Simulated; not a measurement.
**FePt: a trial structure relaxed**

Aim: relax FePt from this start, CuPt (L1_1) type (R-3m, No. 166), and see where it ends.

Method: DFT PBE, scalar-relativistic, plane waves, PAW.

## Step 1: The starting structure

Symmetry: R-3m, No. 166, trigonal system. Conventional cell: a = 2.709 Å, b = 2.709 Å, c = 12.943 Å, α = 90.00°, β = 90.00°, γ = 120.00°. Fe (site symmetry -3m) is surrounded by 6 Pt at 2.66 Å and 6 Fe at 2.71 Å. Pt (site symmetry -3m) has 6 Fe at 2.66 Å and 6 Pt at 2.71 Å as nearest neighbours.

Coordinates:

```
CELL_PARAMETERS angstrom
1.35451 0.78202 4.31435
-1.35451 0.78202 4.31435
0.00000 -1.56405 4.31435
ATOMIC_POSITIONS crystal
Fe 0.00000 0.00000 0.00000
Pt 0.50000 0.50000 0.50000
```

## Step 2: A first look at the start

Input file input.yaml:

```yaml
crystal:
  lattice:
    - [1.3545063329, 0.7820245959, 4.3143535048]
    - [-1.3545063329, 0.7820245959, 4.3143535048]
    - [0.0, -1.5640491918, 4.3143535048]
  atoms:
    - { symbol: Fe, position: [0.0, 0.0, 0.0], spin: 4.0 }
    - { symbol: Pt, position: [0.5, 0.5, 0.5] }
basis:
  ecutwfc: 420
kpoints:
  mp_grid: { grid: [6, 6, 6] }
hamiltonian:
  xc: pbe
scf:
  occupations: { method: gaussian, width: 0.1 }
  lower_state_search: "off"
output:
  forces: true
  stress: true
  eigenvalues: true
  populations: true
magnetization:
  spin_polarized: true
```

Run with:

```console
dft run input.yaml --threads 1 --pin off --max-ram 2560MiB --backend cpu --events-out ev --progress --plain --runs-dir out
```

Standard output, shortened:

```text
[...]
SCF converged after 13 iterations
Magnetization: 3.1044 μB (18.5522 up, 15.4478 down)
Absolute magnetization: 3.2837 μB (∫|ρ↑−ρ↓|, with the PAW one-centre terms)
Spin contamination: 0.0806 ħ² per cell (⟨S²⟩ above its minimum at these occupations)
Per-site moments (μB) at R_I (Å): [(2.8855526570176404, 1.0991140808557138), (0.2876351599389871, 1.0991140808557138)]
Free energy (F): -17003.798900 eV
[...]
E sigma→0 (E₀):  -17003.796779 eV
Entropy (-TS):   -0.004243 eV (-2.121 meV/atom)
Fermi energy:    20.809585 eV
[...]
--- Forces (eV/Å), atoms counted from 1 ---
  atom   1  Fe     0.00000000     0.00000000     0.00000000
  atom   2  Pt    -0.00000000     0.00000000     0.00000000
[...]
--- Stress (GPa, compression-positive) ---
        3.826100       0.000000      -0.000000
        0.000000       3.826100       0.000000
       -0.000000       0.000000       8.950291
  P = ⅓ Tr σ = 5.5342 GPa (55.342 kbar)
--- Band table (eV; the first three rows and the last of 64) ---
  k-point 0 ↑: bands = ["-78.1166", "-67.8305", "-34.0303", "-33.7297", "-33.7297", "-32.2741", "-32.1629", "-32.1629", "10.9008", "14.1546", "16.6156", "16.6156", "17.7551", "17.7551", "17.7835", "18.8908", "18.8908", "20.2248", "20.2248", "20.3639", "26.8057", "35.7795", "38.3646"]
[...]
--- Löwdin populations: 2 sites ---
  site symbol       q [e]    m [muB]
     0     Fe     15.6265     2.8808
     1     Pt     17.9759     0.3185
  spilling = 0.011695 (of n_electrons = 34.000000)
```

It took 3.3 s on 1 thread of Arm Neoverse V2, shared host; peak memory 0.3 GiB.

By site:

| atom | moment in the atom's sphere (μB) | Löwdin electrons |
| --- | --- | --- |
| Fe1 | 2.89 | 15.63 |
| Pt2 | 0.29 | 17.98 |

The Löwdin counts miss 0.40 of the 34 electrons, which the atomic orbitals do not span, so they are no charges.

The probe gives pressure 5.5 GPa, largest force 0.00 eV/Å, gap on this mesh none (metal). With stress or forces this large, a rough relaxation on a coarse mesh goes ahead of the careful one.

[end of part 1 of 3]
